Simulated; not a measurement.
# W12O slab: relaxing the atoms and phonons, part 2 of 2

Aim: for W12O slab, 2 runs in a chain (relaxing the atoms and phonons).

DFT r2SCAN, scalar-relativistic, plane waves, PAW.

## (3) Phonons

It takes the final geometry of step 2.

The input, input.yaml:

```yaml
crystal:
  lattice:
    - [3.165, 4.4759859249, 0.0]
    - [1.5825, -2.2379929625, 0.0]
    - [0.0, 0.0, 32.4279577747]
  atoms:
    - { symbol: W, position: [0.0, 0.0, 0.1541879398] }
    - { symbol: W, position: [0.5, 0.0, 0.1541879398] }
    - { symbol: W, position: [0.25, 0.5, 0.2232022446] }
    - { symbol: W, position: [0.75, 0.5, 0.2232022446] }
    - { symbol: W, position: [0.0, 0.0, 0.2922165494] }
    - { symbol: W, position: [0.5, 0.0, 0.2922165494] }
    - { symbol: W, position: [0.25, 0.5, 0.3607145034] }
    - { symbol: W, position: [0.75, 0.5, 0.3617366606] }
    - { symbol: W, position: [0.004336192, -0.0100833583, 0.4301712067] }
    - { symbol: W, position: [0.495663808, 0.0100833583, 0.4301712067] }
    - { symbol: W, position: [0.25, 0.5, 0.5084055959] }
    - { symbol: W, position: [0.75, 0.5, 0.4942992862] }
    - { symbol: O, position: [0.25, 0.5, 0.5609015287] }
scf:
  occupations: { method: methfessel_paxton, width: 0.1 }
output: {}
hamiltonian:
  xc: r2scan
kpoints:
  mp_grid: { grid: [6, 12, 1] }
efield:
  axis: 3
  dipole_correction: true
phonons:
  method: fd
  supercell: [1, 1, 1]
  amplitude: 0.015
  rigid_motions: translations
  displaced_sites: [12]
```

Run with:

```
> dft run input.yaml --threads 4 --pin off --max-ram 8192MiB --backend cpu --events-out ev --progress --plain --runs-dir out
```

What it wrote:

```text
Warning: RAYON_NUM_THREADS=4 ignored (pool sized by the plan → 4); use --threads N
[... 10 set-up lines as earlier in the session ...]
Crystal: 13 atoms, lattice volume = 459.391 Å³
Basis set: ecut = 500 eV, 11539 PW (Γ), exchange–correlation on 200×100×1200 points (125 copies of the dense FFT grid, shifted against one another)
Bands: 105, of which v1, the nominal top of the filled ones, is band 87 counted from 1 (86 counted from 0)
[... 1 set-up line as earlier in the session ...]
k-points: 38 of 72
[... 10 set-up lines as earlier in the session ...]
SCF iter   1: F=—  HF=-125330.164119 eV  |F-HF|=—  |Δ(HF+E_count)|=         —  Δρ=8.55e-3  dr2=3.51e0  dr2_τ=7.12e-1  ethr=1.77e-3  p=-0.163 e·Å  D=-6.42e-2 V/Å  ΔV_dip=2.08 eV  dr2_dipole=3.54e-1  V_vac-E_F(+/−)=7.17/5.09 eV  ⟨swp⟩=8.4  Hψ=18655  notcnv=0
efield: sawtooth ramp at fractional position 0.8075 (placed from the atoms, in the widest stretch of the axis that holds none; the zero of the levels goes with the place), width 0.1000; the density the first Hamiltonian is built on has a dipole p = -0.163 e·Å; the dipole correction subtracts the counter field D = -6.42e-2 V/Å, which shifts the + side's vacuum level by +2.08 eV against the − side's; the planar-averaged density in the ramp window peaks in size at 1.7e-5 e/Å³
preconditioner: auto → LDOS  [metal: Δε(μ)=0.012 eV  Ē_g=5.680 eV  σ=0.100 eV  W_gap=0.10  n_scr=64 (ndim 8)  ℏωp=15.3 eV  f_vac=0.518  D(μ)=5.20/eV (n_scr^D=28)  β→1.0]
SCF iter   2: F=—  HF=-125330.297967 eV  |F-HF|=—  |Δ(HF+E_count)|=   1.34e-1  S|Δr|=    0.00e0  Δρ=5.34e-3  dr2=9.21e-1  dr2_τ=6.48e-2  ethr=1.77e-3  p=-0.160 e·Å  D=-6.29e-2 V/Å  ΔV_dip=2.04 eV  dr2_dipole=3.55e-3  V_vac-E_F(+/−)=6.90/4.86 eV  ⟨swp⟩=2.2  Hψ=5246  notcnv=0  defer=375
SCF iter   3: F=—  HF=-125330.249752 eV  |F-HF|=—  |Δ(HF+E_count)|=   4.82e-2  S|Δr|=    0.00e0  Δρ=1.22e-3  dr2=1.97e-2  dr2_τ=2.90e-3  ethr=5.29e-4  p=-0.162 e·Å  D=-6.36e-2 V/Å  ΔV_dip=2.06 eV  dr2_dipole=2.13e-4  V_vac-E_F(+/−)=7.00/4.94 eV  ⟨swp⟩=2.1  Hψ=5190  notcnv=0  defer=386
SCF iter   4: F=—  HF=-125330.248117 eV  |F-HF|=—  |Δ(HF+E_count)|=   1.64e-3  S|Δr|=    0.00e0  Δρ=4.95e-4  dr2=2.72e-3  dr2_τ=2.37e-4  ethr=1.13e-5  p=-0.158 e·Å  D=-6.21e-2 V/Å  ΔV_dip=2.01 eV  dr2_dipole=1.83e-4  V_vac-E_F(+/−)=6.96/4.95 eV  ⟨swp⟩=3.0  Hψ=6324  notcnv=0  defer=386
SCF iter   5: F=—  HF=-125330.248094 eV  |F-HF|=—  |Δ(HF+E_count)|=   2.22e-5  S|Δr|=    0.00e0  Δρ=1.64e-4  dr2=3.17e-4  dr2_τ=2.46e-5  ethr=1.56e-6  p=-0.156 e·Å  D=-6.15e-2 V/Å  ΔV_dip=1.99 eV  dr2_dipole=3.83e-5  V_vac-E_F(+/−)=6.95/4.95 eV  ⟨swp⟩=2.6  Hψ=5132  notcnv=0  defer=386
SCF iter   6: F=—  HF=-125330.248110 eV  |F-HF|=—  |Δ(HF+E_count)|=   1.56e-5  S|Δr|=    0.00e0  Δρ=7.00e-5  dr2=3.93e-5  dr2_τ=6.22e-6  ethr=1.82e-7  p=-0.156 e·Å  D=-6.14e-2 V/Å  ΔV_dip=1.99 eV  dr2_dipole=2.03e-6  V_vac-E_F(+/−)=6.95/4.96 eV  ⟨swp⟩=3.0  Hψ=6020  notcnv=0  defer=386
SCF iter   7: F=—  HF=-125330.248115 eV  |F-HF|=—  |Δ(HF+E_count)|=   5.13e-6  S|Δr|=    0.00e0  Δρ=2.29e-5  dr2=4.86e-6  dr2_τ=5.31e-7  ethr=2.26e-8  p=-0.155 e·Å  D=-6.12e-2 V/Å  ΔV_dip=1.99 eV  dr2_dipole=7.77e-7  V_vac-E_F(+/−)=6.95/4.96 eV  ⟨swp⟩=2.9  Hψ=5622  notcnv=0  defer=386
SCF iter   8: F=—  HF=-125330.247825 eV  |F-HF|=—  |Δ(HF+E_count)|=   2.90e-4  S|Δr|=    0.00e0  Δρ=7.78e-6  dr2=1.69e-6  dr2_τ=2.93e-8  ethr=2.79e-9  p=-0.155 e·Å  D=-6.12e-2 V/Å  ΔV_dip=1.98 eV  dr2_dipole=2.67e-7  V_vac-E_F(+/−)=6.95/4.96 eV  ⟨swp⟩=2.3  Hψ=5721  notcnv=0  defer=379
SCF iter   9: F=—  HF=-125330.247825 eV  |F-HF|=—  |Δ(HF+E_count)|=   2.48e-7  S|Δr|=    0.00e0  Δρ=3.71e-6  dr2=2.10e-7  dr2_τ=8.88e-9  ethr=9.74e-10  p=-0.155 e·Å  D=-6.12e-2 V/Å  ΔV_dip=1.98 eV  dr2_dipole=3.57e-8  V_vac-E_F(+/−)=6.95/4.96 eV  ⟨swp⟩=2.1  Hψ=5165  notcnv=0  defer=379
SCF iter  10: F=—  HF=-125330.247825 eV  |F-HF|=—  |Δ(HF+E_count)|=   7.60e-9  S|Δr|=    0.00e0  Δρ=1.23e-6  dr2=3.15e-8  dr2_τ=8.11e-10  ethr=1.20e-10  p=-0.155 e·Å  D=-6.11e-2 V/Å  ΔV_dip=1.98 eV  dr2_dipole=4.45e-9  V_vac-E_F(+/−)=6.95/4.96 eV  ⟨swp⟩=3.1  Hψ=6428  notcnv=0  defer=379
[... 2 lines left out ...]
SCF 1 converged in 12 iterations: F = -125330.247825 eV  dr2 = 3.25e-10
Initial density: handed on by an earlier stage of this run
Initial wavefunctions: those handed on with the density
[... 2 lines left out ...]
efield: sawtooth ramp at fractional position 0.8075 (kept from the solve that this one continues, or follows in the run), width 0.1000; the density the first Hamiltonian is built on has a dipole p = -0.155 e·Å; the dipole correction subtracts the counter field D = -6.11e-2 V/Å, which shifts the + side's vacuum level by +1.98 eV against the − side's; the planar-averaged density in the ramp window peaks in size at 3.5e-7 e/Å³
preconditioner: auto → LDOS  [metal: Δε(μ)=0.042 eV  Ē_g=5.680 eV  σ=0.100 eV  W_gap=0.35  n_scr=64 (ndim 8)  ℏωp=15.3 eV  f_vac=0.518  D(μ)=6.60/eV (n_scr^D=38)  β→1.0]
[... 1 line left out ...]
SCF 2 converged in 2 iterations: F = -125330.247825 eV  dr2 = 2.11e-10
Symmetry: 1 space group operations
k-points: 38 of 72 (time reversal used)
[... 2 lines left out ...]
efield: sawtooth ramp at fractional position 0.8075 (handed on by an earlier solve), width 0.1000; the density the first Hamiltonian is built on has a dipole p = -0.155 e·Å; the dipole correction subtracts the counter field D = -6.11e-2 V/Å, which shifts the + side's vacuum level by +1.98 eV against the − side's; the planar-averaged density in the ramp window peaks in size at 3.5e-7 e/Å³
[... 7 lines left out ...]
SCF 3 converged in 8 iterations: F = -125330.247722 eV  dr2 = 2.77e-11
[... 2 lines left out ...]
efield: sawtooth ramp at fractional position 0.8075 (handed on by an earlier solve), width 0.1000; the density the first Hamiltonian is built on has a dipole p = -0.157 e·Å; the dipole correction subtracts the counter field D = -6.20e-2 V/Å, which shifts the + side's vacuum level by +2.01 eV against the − side's; the planar-averaged density in the ramp window peaks in size at 5.3e-7 e/Å³
preconditioner: auto → LDOS  [metal: Δε(μ)=0.042 eV  Ē_g=5.670 eV  σ=0.100 eV  W_gap=0.35  n_scr=64 (ndim 8)  ℏωp=15.3 eV  f_vac=0.518  D(μ)=6.62/eV (n_scr^D=38)  β→1.0]
[... 6 lines left out ...]
SCF iter   8: F=—  HF=-125330.244749 eV  |F-HF|=—  |Δ(HF+E_count)|=   3.19e-9  S|Δr|=    0.00e0  Δρ=1.71e-7  dr2=2.87e-10  dr2_τ=2.15e-11  ethr=1.00e-12  p=-0.160 e·Å  D=-6.30e-2 V/Å  ΔV_dip=2.04 eV  dr2_dipole=6.12e-11  V_vac-E_F(+/−)=7.01/4.97 eV  ⟨swp⟩=2.4  Hψ=6739  notcnv=0  defer=171
SCF iter   9: F=-125330.244749 eV  HF=-125330.244749 eV  |F-HF|=6.98e-10  |Δ(HF+E_count)|=   1.85e-9  S|Δr|=    0.00e0  Δρ=5.01e-8  dr2=1.70e-11  dr2_τ=1.43e-12  ethr=1.00e-12  p=-0.160 e·Å  D=-6.30e-2 V/Å  ΔV_dip=2.04 eV  dr2_dipole=1.34e-12  V_vac-E_F(+/−)=7.01/4.97 eV  ⟨swp⟩=6.6  Hψ=16308  notcnv=0
SCF 4 converged in 9 iterations: F = -125330.244749 eV  dr2 = 1.70e-11
iter 1 solved again at ethr=1.28e-8 eV; its pass at ethr=3.10e-3 eV (dr2=2.22e-5 eV) is discarded
SCF iter   1: F=—  HF=-125330.244957 eV  |F-HF|=—  |Δ(HF+E_count)|=         —  Δρ=5.56e-5  dr2=1.03e-5  dr2_τ=5.04e-5  ethr=1.28e-8  p=-0.150 e·Å  D=-5.93e-2 V/Å  ΔV_dip=1.92 eV  dr2_dipole=2.74e-6  V_vac-E_F(+/−)=6.89/4.96 eV  ⟨swp⟩=4.0  Hψ=15727  notcnv=0  defer=164
efield: sawtooth ramp at fractional position 0.8075 (handed on by an earlier solve), width 0.1000; the density the first Hamiltonian is built on has a dipole p = -0.150 e·Å; the dipole correction subtracts the counter field D = -5.93e-2 V/Å, which shifts the + side's vacuum level by +1.92 eV against the − side's; the planar-averaged density in the ramp window peaks in size at 1.9e-7 e/Å³
preconditioner: auto → LDOS  [metal: Δε(μ)=0.042 eV  Ē_g=5.690 eV  σ=0.100 eV  W_gap=0.35  n_scr=64 (ndim 8)  ℏωp=15.3 eV  f_vac=0.518  D(μ)=6.58/eV (n_scr^D=38)  β→1.0]
SCF iter   2: F=—  HF=-125330.244675 eV  |F-HF|=—  |Δ(HF+E_count)|=   2.82e-4  S|Δr|=    0.00e0  Δρ=4.20e-5  dr2=1.25e-5  dr2_τ=1.21e-6  ethr=5.92e-9  p=-0.150 e·Å  D=-5.92e-2 V/Å  ΔV_dip=1.92 eV  dr2_dipole=5.88e-7  V_vac-E_F(+/−)=6.88/4.96 eV  ⟨swp⟩=3.4  Hψ=7464  notcnv=0  defer=164
SCF iter   3: F=—  HF=-125330.244674 eV  |F-HF|=—  |Δ(HF+E_count)|=   1.25e-6  S|Δr|=    0.00e0  Δρ=8.77e-6  dr2=5.45e-7  dr2_τ=8.33e-8  ethr=5.92e-9  p=-0.150 e·Å  D=-5.92e-2 V/Å  ΔV_dip=1.92 eV  dr2_dipole=5.17e-9  V_vac-E_F(+/−)=6.88/4.96 eV  ⟨swp⟩=3.0  Hψ=5306  notcnv=0  defer=164
SCF iter   4: F=—  HF=-125330.244674 eV  |F-HF|=—  |Δ(HF+E_count)|=   4.44e-8  S|Δr|=    0.00e0  Δρ=1.63e-6  dr2=6.52e-9  dr2_τ=2.45e-9  ethr=3.13e-10  p=-0.150 e·Å  D=-5.92e-2 V/Å  ΔV_dip=1.92 eV  dr2_dipole=8.05e-10  V_vac-E_F(+/−)=6.88/4.96 eV  ⟨swp⟩=3.0  Hψ=6154  notcnv=0  defer=164
SCF iter   5: F=—  HF=-125330.244674 eV  |F-HF|=—  |Δ(HF+E_count)|=   7.84e-9  S|Δr|=    0.00e0  Δρ=4.97e-7  dr2=5.00e-10  dr2_τ=1.49e-10  ethr=3.75e-12  p=-0.150 e·Å  D=-5.92e-2 V/Å  ΔV_dip=1.92 eV  dr2_dipole=1.60e-12  V_vac-E_F(+/−)=6.88/4.96 eV  ⟨swp⟩=2.9  Hψ=7457  notcnv=0  defer=164
SCF iter   6: F=—  HF=-125330.244674 eV  |F-HF|=—  |Δ(HF+E_count)|=   2.20e-9  S|Δr|=    0.00e0  Δρ=8.63e-8  dr2=1.05e-10  dr2_τ=1.03e-11  ethr=1.00e-12  p=-0.150 e·Å  D=-5.92e-2 V/Å  ΔV_dip=1.92 eV  dr2_dipole=1.50e-11  V_vac-E_F(+/−)=6.88/4.96 eV  ⟨swp⟩=7.1  Hψ=17524  notcnv=0
SCF iter   7: F=-125330.244674 eV  HF=-125330.244674 eV  |F-HF|=2.91e-11  |Δ(HF+E_count)|=  7.86e-10  S|Δr|=    0.00e0  Δρ=3.15e-8  dr2=1.42e-11  dr2_τ=7.32e-13  ethr=1.00e-12  p=-0.150 e·Å  D=-5.92e-2 V/Å  ΔV_dip=1.92 eV  dr2_dipole=8.28e-13  V_vac-E_F(+/−)=6.88/4.96 eV  ⟨swp⟩=5.4  Hψ=15040  notcnv=0
SCF 5 converged in 7 iterations: F = -125330.244674 eV  dr2 = 1.42e-11
SCF converged after 2 iterations
Stability not checked: this state was not tested for a lower state beside it, because cold or Methfessel-Paxton smearing, or corrected tetrahedra, fill the levels in a way that the test cannot read (fill_not_monotonic; see scf.lower_state_search)
Free energy (F): -125330.247825 eV
Harris-Foulkes:  -125330.247825 eV  (|F-HF|=2.62e-10)
Internal energy: -125330.246097 eV  (E = F + TS)
E sigma→0 (E₀):  -125330.247393 eV
Entropy (-TS):   -0.001728 eV (-0.133 meV/atom)
Fermi energy:    6.037583 eV
Dipole field:    D = -0.061136 V/Å  (p = -0.155209 e·Å, saw-weighted, corrected)
Work function:   Φ+ = 6.9473 eV   Φ− = 4.9647 eV
Levels:          The Fermi level and band energies are counted from a zero that moves with the ramp; work functions are not
--- Per-component energies (eV) ---
  E_band       = -3904.405364
  E_kinetic    = 5568.968384
  E_local      = -346064.142719  (includes V_loc(G=0)·N_el)
  E_nonlocal   = 66.370767
  E_hartree    = 170605.505143
  E_xc         = -3052.961157
  E_vxc        = -3213.061534  (∫ρ·V_xc dr)
  E_paw        = -103277.423857  (= ΣΔE_a)
  E_vpaw       = -1634.239829  (= ΣTr[D̂ρ^β])
  E_aug_tail   = 0.000357  (compensation charges beyond the density's cutoff)
  E_vtau       = 168.414154  (kinetic-family band-sum trace: ∫τ·v_τ [+ j·A + Jᵃ·Aᵃ] dr)
  E_efield     = 0.004744  (sawtooth field / dipole correction)
  E_vefield    = -7.725106  (∫n·V_field dr)
  E_ewald      = 150830.519566
  E_core_change = -7.087326  (= ΣΔE_core)
  E_smearing   = -0.001728  (= −TS)
  E_closure    = 0.000000  (closes the sum)
  Σ components = -125330.247825   (vs F -125330.247825, Δ=0.00e0)
--- Forces (eV/Å), atoms counted from 1 ---
  atom   1  W     -0.04919124     0.05921881     0.62296654
  atom   2  W      0.04919124    -0.05921881     0.62296654
  atom   3  W      0.00000000     0.00000000    -0.60481220
  atom   4  W      0.00000000     0.00000000    -0.73364008
  atom   5  W      0.02034431    -0.14851613     0.04643893
  atom   6  W     -0.02034431     0.14851613     0.04643893
  atom   7  W      0.00000000     0.00000000     0.00090875
  atom   8  W      0.00000000     0.00000000    -0.00114080
  atom   9  W      0.00009406    -0.00226848    -0.00056486
  atom  10  W     -0.00009406     0.00226848    -0.00056486
  atom  11  W      0.00000000     0.00000000     0.00053034
  atom  12  W      0.00000000     0.00000000     0.00080023
  atom  13  O      0.00000000     0.00000000    -0.00032700
  max |Σ_I F_I| component: 4.45e-7 eV/Å
--- Band table (eV; the first three rows and the last of 38) ---
  k-point 0: bands = ["-69.9709", "-69.9471", "-69.8885", "-69.8673", "-69.8494", "-69.8168", "-69.7960", "-69.7915", "-69.7559", "-69.7332", "-69.6607", "-69.5917", "-34.2161", "-34.1779", "-34.1665", "-34.1156", "-34.0627", "-34.0318", "-33.9216", "-33.8748", "-33.8446", "-33.6203", "-33.4770", "-33.3879", "-33.3636", "-33.3463", "-33.2863", "-33.2811", "-33.2749", "-33.1539", "-33.0822", "-33.0696", "-33.0166", "-33.0038", "-32.9472", "-32.9386", "-32.9297", "-32.8945", "-32.8820", "-32.8577", "-32.8568", "-32.8421", "-32.8112", "-32.7620", "-32.7578", "-32.7578", "-32.7302", "-32.6521", "-13.0782", "-3.7055", "-2.8472", "-1.7219", "-0.7481", "-0.3932", "-0.2594", "-0.2182", "-0.2037", "0.3869", "0.4124", "1.1441", "1.1478", "1.4266", "1.5072", "2.4269", "2.4596", "2.4635", "2.7144", "2.7955", "2.8343", "2.9885", "3.3308", "3.4597", "3.6828", "3.8661", "4.2476", "4.3401", "4.4156", "4.4950", "4.5356", "4.6858", "4.7618", "4.9173", "5.0996", "5.4430", "5.6214", "5.8301", "5.9893", "6.4695", "6.6891", "6.8010", "7.4110", "7.8134", "7.9592", "8.0811", "8.1100", "8.1786", "8.3112", "8.3191", "8.4280", "8.5089", "8.5198", "8.6427", "8.6507", "8.6887", "8.7593"]
  k-point 1: bands = ["-69.9644", "-69.9426", "-69.8826", "-69.8649", "-69.8452", "-69.8128", "-69.7928", "-69.7871", "-69.7515", "-69.7287", "-69.6576", "-69.5871", "-34.1952", "-34.1557", "-34.1464", "-34.1028", "-34.0462", "-34.0103", "-33.9096", "-33.8687", "-33.8308", "-33.6338", "-33.5129", "-33.4286", "-33.3740", "-33.3298", "-33.3028", "-33.3005", "-33.2748", "-33.1694", "-33.1314", "-33.1075", "-33.0630", "-33.0220", "-32.9951", "-32.9819", "-32.9534", "-32.9456", "-32.9099", "-32.8955", "-32.8822", "-32.8768", "-32.8422", "-32.7915", "-32.7901", "-32.7814", "-32.7561", "-32.6991", "-13.0507", "-3.4493", "-2.6061", "-1.4884", "-0.4994", "-0.1354", "-0.0205", "-0.0059", "0.0189", "0.5888", "0.5988", "1.2446", "1.3291", "1.6182", "1.6956", "2.4855", "2.5168", "2.5528", "2.8691", "2.8822", "2.9502", "2.9787", "3.2507", "3.3660", "3.5764", "3.8967", "4.0496", "4.2002", "4.2205", "4.2923", "4.3949", "4.5835", "4.6407", "4.8418", "5.0271", "5.1755", "5.3437", "5.5617", "5.8598", "6.0751", "6.1922", "6.6899", "6.9213", "7.4044", "7.6050", "7.7709", "7.8007", "7.9379", "8.0511", "8.2020", "8.3172", "8.4182", "8.5609", "8.6430", "8.6673", "8.7185", "8.8483"]
  k-point 2: bands = ["-69.9464", "-69.9305", "-69.8664", "-69.8582", "-69.8338", "-69.8021", "-69.7842", "-69.7750", "-69.7395", "-69.7162", "-69.6490", "-69.5748", "-34.1379", "-34.1118", "-34.0874", "-34.0530", "-34.0019", "-33.9594", "-33.8827", "-33.8613", "-33.7976", "-33.6816", "-33.5798", "-33.5082", "-33.4522", "-33.3907", "-33.3787", "-33.3524", "-33.2991", "-33.2710", "-33.2295", "-33.2059", "-33.1839", "-33.1434", "-33.1008", "-33.0932", "-33.0509", "-33.0200", "-33.0049", "-32.9917", "-32.9460", "-32.9242", "-32.8850", "-32.8823", "-32.8369", "-32.8305", "-32.8034", "-32.7413", "-12.9745", "-2.7339", "-1.9559", "-0.8945", "0.1160", "0.5326", "0.5413", "0.5432", "0.6416", "0.9669", "1.0123", "1.3918", "1.5270", "2.0604", "2.1825", "2.4814", "2.5661", "2.6351", "2.7202", "2.9463", "2.9806", "3.1623", "3.2897", "3.4246", "3.6423", "3.7088", "3.7783", "3.9318", "3.9501", "3.9746", "4.1256", "4.1758", "4.2970", "4.3884", "4.4375", "4.7978", "4.9327", "5.0500", "5.2606", "5.7901", "5.9363", "6.3320", "6.7173", "6.9934", "7.1825", "7.5018", "7.6296", "7.6982", "7.9140", "7.9719", "8.1511", "8.2867", "8.3759", "8.5304", "8.5849", "8.6855", "8.8162"]
  k-point 37: bands = ["-69.8795", "-69.8539", "-69.8445", "-69.7774", "-69.7717", "-69.7588", "-69.7587", "-69.7326", "-69.7140", "-69.6491", "-69.6221", "-69.5324", "-34.0730", "-34.0651", "-34.0322", "-34.0092", "-34.0049", "-33.9679", "-33.9417", "-33.9393", "-33.8771", "-33.8757", "-33.8523", "-33.8226", "-33.7538", "-33.6626", "-33.6329", "-33.5832", "-33.5605", "-33.5262", "-33.5100", "-33.4858", "-33.4104", "-33.3947", "-33.3892", "-33.3588", "-33.3556", "-33.2755", "-33.2629", "-33.2203", "-33.2182", "-33.1440", "-33.1132", "-33.0716", "-33.0169", "-32.9900", "-32.8844", "-32.8747", "-12.6444", "0.3272", "1.0304", "1.0679", "1.1125", "1.1195", "1.1666", "1.1741", "1.2752", "1.3257", "1.3624", "1.6524", "1.7009", "1.7502", "2.0619", "2.1271", "2.2799", "2.4999", "2.6730", "2.6987", "2.7860", "2.8169", "2.8960", "2.9399", "3.1449", "3.1586", "3.2195", "3.5229", "3.6790", "3.7128", "4.0958", "4.1379", "4.4498", "4.7233", "4.9880", "5.0457", "5.1900", "5.2991", "5.4824", "6.2012", "6.3537", "6.7563", "6.8072", "7.1002", "7.4436", "7.5592", "7.8781", "8.1680", "8.1981", "8.3196", "8.6034", "8.6777", "8.9093", "9.4049", "9.4440", "9.5202", "9.7502"]
--- Phonons: 3 displaced members + reference (amplitude 0.015 Å, Σ member SCF iterations 24) ---
  symmetry images taken by strict's conditions (phonons.symmetry_images: auto; settled by no image being taken that strict refuses)
  force constants formed among 1 of 13 sites (O 12); the other 12 at rest. The modes move the named sites alone.
  the frequencies, the zero-point energy and the sums are of the block with the acoustic sum rule laid on its rows. Row sums over every site: 1.4e-4 eV/Å² at the most
  transpose residual: 6.6e-5 eV/Å²
  largest component of a force at the reference: 3.3e-4 eV/Å on a named site, 7.3e-1 eV/Å on a site at rest
  frequencies among the named sites at Γ of the cell (cm⁻¹): 112.21 151.53 959.60
  unstable modes among the named sites: 0
  frequencies as built, with no sum rule (cm⁻¹): 112.21 151.54 959.61
  zero-point energy: 0.075838 eV/cell   skipped modes (ω ≤ 0): 0
  not written: the harmonic force-constant file, the file of eigenvectors (these modes' are written with the force constants), the density of states and the dispersion, which are of every site
```

Wall time 3.8 min (4 threads of AMD EPYC 9R14 (Zen 4), shared host); peak memory 4.2 GiB.

## (4) Results

What follows sums up all 2 parts.

| step | energy (eV) | gap on the mesh (eV) | time |
| --- | --- | --- | --- |
| 2 | -125330.247 | 0.00 | 5.5 min |

```
                                        quantity               value
highest modes with the other atoms held (step 3)  112, 152, 960 cm⁻¹
```

The modes of step 3 move 1 of the 13 atoms alone, the rest held, so they are local, harmonic estimates and the soft ones are least sound. The runs treat W without spin-orbit coupling. Spin polarisation is off in the runs that give these values; a magnetic solution could lie lower.
